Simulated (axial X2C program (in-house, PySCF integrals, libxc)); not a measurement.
# AtCl: properties at the nuclei

Wanted for AtCl: properties at the nuclei, at the two-component level.

The runs use an in-house X2C program for linear molecules on PySCF integrals; two-component X2C with atomic mean-field terms, At dyall-cv3z, Cl dyall-av3z.

All values are calculated.

## 1. Set-up

File task.json:

```json
{
 "zs": [
  85,
  17
 ],
 "q": 0,
 "bas": [
  "dyall-cv3z",
  "dyall-av3z"
 ],
 "r0": 2.46,
 "levels": [
  "PBE0",
  "HF",
  "B3LYP",
  "r2SCAN",
  "LDA"
 ],
 "nst": 3
}
```

Keys: zs atomic numbers; q charge; bas basis sets; r0 starting distance in Å; levels methods (HF also brings MP2); nst determinants followed.

Command:

```bash
python soeom.py task.json out
```

Nuclei are Gaussian, cores are contracted, and the Gaunt term is on.

## 2. Expectation values, lowest determinant

R = 2.485 Å. State: Ω = 0 (closed shell).

Output of the PBE0 run:

```text
two-component X2C + atomic mean field  PBE0
basis functions 210  fitting functions 1127  grid points 5082
iter        total energy     max residual
   1     -23345.891567204     1.59e+01
   2     -23346.152213206     1.16e-01
   3     -23346.152305083     2.17e-02
   4     -23346.152587959     1.79e-02
   5     -23346.152597592     1.09e-02
   6     -23346.152599577     3.32e-03
   7     -23346.152599972     6.71e-04
   8     -23346.152600011     4.57e-04
   9     -23346.152600015     1.44e-05
  10     -23346.152600016     4.06e-05
  11     -23346.152600016     3.97e-06
converged
one-electron -32456.14043299  Coulomb 9274.70106555  exact exchange -110.61319734  xc functional -338.76446898  nuclear repulsion 307.71069206  atomic mean-field constant -23.04625832
```

The highest occupied spinor is 80% At p, 15% Cl p, 3% Cl d.

| level | qzz At (a.u.) | qzz Cl (a.u.) | μ (D) |
| --- | --- | --- | --- |
| PBE0 | 32.61 | 3.76 | -2.76 |
| HF | 37.57 | 3.61 | -3.26 |
| B3LYP | 31.98 | 3.77 | -2.75 |
| r2SCAN | 32.95 | 3.81 | -2.57 |
| LDA | 30.43 | 3.83 | -2.54 |

Eeff is the effective electric field on the electron dipole moment in this Ω state and Ws the scalar–pseudoscalar constant (defined with the proton number Z and per Ω); A∥ is the parallel hyperfine constant, which follows by multiplying with the nuclear g factor gI = μI/(I μN); qzz is the electric field gradient, eQq0 = 234.96 MHz × Q/barn × qzz; μ is positive if Cl is the positive end. The operators were transformed with the bare-nucleus X2C matrices.

## 3. Expectation values, a higher determinant

R = 2.485 Å. State: Ω = 2 (excess of +ω over −ω: ω = 1/2, ω = 3/2), 1.32 eV above the lowest in the PBE0 search for states (made at or near this distance, with looser thresholds).

Output of the PBE0 run:

```text
two-component X2C + atomic mean field  PBE0
basis functions 210  fitting functions 1127  grid points 5082
iter        total energy     max residual
   1     -23345.833543776     1.61e+01
   2     -23346.106089817     1.27e-01
   3     -23346.106256170     2.49e-02
   4     -23346.106545665     1.97e-02
   5     -23346.106545871     2.26e-03
   6     -23346.106556991     4.42e-03
   7     -23346.106557408     1.68e-03
   8     -23346.106557605     3.27e-04
   9     -23346.106557608     1.73e-04
  10     -23346.106557609     2.23e-05
  11     -23346.106557609     1.88e-05
  12     -23346.106557609     2.98e-06
converged
one-electron -32455.56800056  Coulomb 9274.19188299  exact exchange -110.61837028  xc functional -338.77650351  nuclear repulsion 307.71069206  atomic mean-field constant -23.04625832
```

The highest occupied spinor is 54% At p, 27% Cl p, 8% At d.

| level | Eeff magnitude (GV/cm) | Ws magnitude At (kHz) | A∥/gI At (MHz) | qzz At (a.u.) | A∥/gI Cl (MHz) | qzz Cl (a.u.) | μ (D) |
| --- | --- | --- | --- | --- | --- | --- | --- |
| PBE0 | 76.2 | 52 | 1450 | 5.12 | 193 | 1.40 | -2.84 |
| HF | 109 | 73.3 | 1340 | 4.60 | 194 | 1.86 | -3.60 |
| B3LYP | 70.7 | 48.3 | 1530 | 4.87 | 200 | 1.31 | -2.73 |
| r2SCAN | 84.6 | 57.2 | 1400 | 6.23 | 209 | 1.22 | -2.50 |
| LDA | 61.1 | 41.9 | 1530 | 5.23 | 205 | 1.14 | -2.32 |

## 4. Expectation values, a higher determinant

R = 2.485 Å. State: Ω = 1 (excess of +ω over −ω: ω = -1/2, ω = 3/2), 1.49 eV above the lowest in the PBE0 search for states (made at or near this distance, with looser thresholds).

Output of the PBE0 run:

```text
two-component X2C + atomic mean field  PBE0
basis functions 210  fitting functions 1127  grid points 5082
iter        total energy     max residual
   1     -23345.826886506     1.62e+01
   2     -23346.099790236     1.26e-01
   3     -23346.099959077     2.50e-02
   4     -23346.100243927     1.96e-02
   5     -23346.100254183     1.20e-02
   6     -23346.100256482     4.37e-03
   7     -23346.100257042     5.40e-04
   8     -23346.100257071     4.69e-04
   9     -23346.100257077     1.06e-05
  10     -23346.100257078     3.72e-05
  11     -23346.100257078     1.90e-06
converged
one-electron -32455.55848366  Coulomb 9274.18211784  exact exchange -110.61577253  xc functional -338.77255247  nuclear repulsion 307.71069206  atomic mean-field constant -23.04625832
```

The highest occupied spinor is 53% At p, 28% Cl p, 8% At d.

| level | Eeff magnitude (GV/cm) | Ws magnitude At (kHz) | A∥/gI At (MHz) | qzz At (a.u.) | A∥/gI Cl (MHz) | qzz Cl (a.u.) | μ (D) |
| --- | --- | --- | --- | --- | --- | --- | --- |
| PBE0 | 66.5 | 89.6 | -683 | 3.67 | -174 | 1.38 | -2.82 |
| HF | 91.7 | 123 | -1650 | 2.23 | -294 | 1.93 | -3.53 |
| B3LYP | 63.2 | 85.1 | -595 | 3.75 | -165 | 1.29 | -2.73 |
| r2SCAN | 71.9 | 96.1 | -702 | 4.76 | -161 | 1.20 | -2.51 |
| LDA | 55.4 | 74.7 | -369 | 4.17 | -131 | 1.12 | -2.35 |

## 5. Outcome

```
                                        quantity                                            value
                              lowest determinant                             Ω = 0 (closed shell)
                             qzz At (a.u.), PBE0                                            32.61
                             qzz Cl (a.u.), PBE0                                             3.76
                                     μ (D), PBE0                                            -2.76
                              higher determinant   Ω = 2 (excess of +ω over −ω: ω = 1/2, ω = 3/2)
Eeff magnitude (GV/cm), PBE0, higher determinant                                             76.2
 Ws magnitude At (kHz), PBE0, higher determinant                                               52
        A∥/gI At (MHz), PBE0, higher determinant                                             1450
         qzz At (a.u.), PBE0, higher determinant                                             5.12
                              higher determinant  Ω = 1 (excess of +ω over −ω: ω = -1/2, ω = 3/2)
Eeff magnitude (GV/cm), PBE0, higher determinant                                             66.5
 Ws magnitude At (kHz), PBE0, higher determinant                                             89.6
        A∥/gI At (MHz), PBE0, higher determinant                                             -683
         qzz At (a.u.), PBE0, higher determinant                                             3.67
```

What this shows: The expectation values come from single determinants, which for open shells can mix terms of unlike spin or miss the lowest Ω, so a determinant need not be a state. Eeff is the effective electric field on the electron dipole moment in this Ω state and Ws the scalar–pseudoscalar constant (defined with the proton number Z and per Ω); A∥ is the parallel hyperfine constant, which follows by multiplying with the nuclear g factor gI = μI/(I μN); qzz is the electric field gradient, eQq0 = 234.96 MHz × Q/barn × qzz; μ is positive if Cl is the positive end. The operators were transformed with the bare-nucleus X2C matrices.

Timing: 3 timed runs behind this (inputs of 2 atoms) took 6.9 to 11 s of wall time each, on one thread of Arm Neoverse N1. The hosts were shared with other jobs.
